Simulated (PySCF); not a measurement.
# Sm(OH)2: how tightly the ligands are held

What does it cost to pull a ligand from Sm(OH)2? The species was built from a template and needn't be a known compound.

Program: PySCF 2.14.0. Level of theory: BP86, Sm lcecp-0-SVP with ECP52, O def2-SVP, H def2-SVP; scalar-relativistic core potentials, no spin–orbit coupling. These are calculated values, not measurements.

5 further runs of the same task are left out: 2 for a known fault of the program, 3 that didn't finish.

### 1 The starting structure

5 atoms, charge 0, spin multiplicity 1.

Bond lengths: Sm1–O2 2.184 Å, Sm1–O4 2.184 Å, O2–H3 0.971 Å, O4–H5 0.971 Å. Angles: O2–Sm1–O4 128.1°, Sm1–O2–H3 164.9°, Sm1–O4–H5 164.9°.

Geometry (Å):

```xyz
5
H2O2Sm
Sm   -0.87377    0.07134   -0.00517
O     0.07868    0.13553    1.95932
H     0.71455    0.13654    2.69339
O     0.07868   -0.14838   -1.95839
H     0.71455   -0.25322   -2.68493
```

Formal oxidation states: Sm +2. Each metal's 6 4f electrons lie in its core potential, so multiplicities, spins and levels count the valence alone. An earlier session relaxed this geometry at BP86, Sm lcecp-0-SVP with ECP52, O def2-SVP, H def2-SVP (singlet, point group C2v).

### 2 OH taken off

The ligand (atoms 2, 3) keeps its formal charge and a closed shell where it can; ligand and rest are solved at the complex's geometry, in vacuum, with the settings of the relaxation.

```tsv
part	charge	state	energy (Eh)
complex	0	singlet	-180.526433
ligand	-1	singlet	-75.661933
rest	1	singlet	-104.504659
```

Wall time 0.6 s (2 threads of Arm Neoverse V2, shared host).

### 3 Rigid scan of OH

Atoms 2, 3 move together along the line from atom 1; the distance is to the donor, the donors' midpoint or the ring centre. Each point starts from the density of the one before.

```tsv
distance (Å)	energy from the relaxed point (eV)
1.88	0.994
1.98	0.381
2.08	0.082
2.18	0.000
2.28	0.063
2.38	0.222
2.58	0.690
2.88	1.503
3.28	2.477
3.78	3.318
```

Wall time 29 s (2 threads of Arm Neoverse V2, shared host).

### 4 Outcome

| quantity | value |
| --- | --- |
| taking off OH | 9.79 eV |
| stiffness of the OH contact | 14.5 eV/Å² |

What this shows: Taking off OH as a fragment of charge -1 costs 9.79 eV, much of it the attraction of the two charges. Near 2.18 Å the OH contact has a stiffness of about 14.5 eV/Å², and the energy stands 3.32 eV higher at 3.78 Å. The free anion is solved without diffuse functions, no counterpoise correction is made, and the parts aren't relaxed; each of these makes the binding look larger. The bases are small and lack diffuse functions. Spin–orbit coupling is left out.
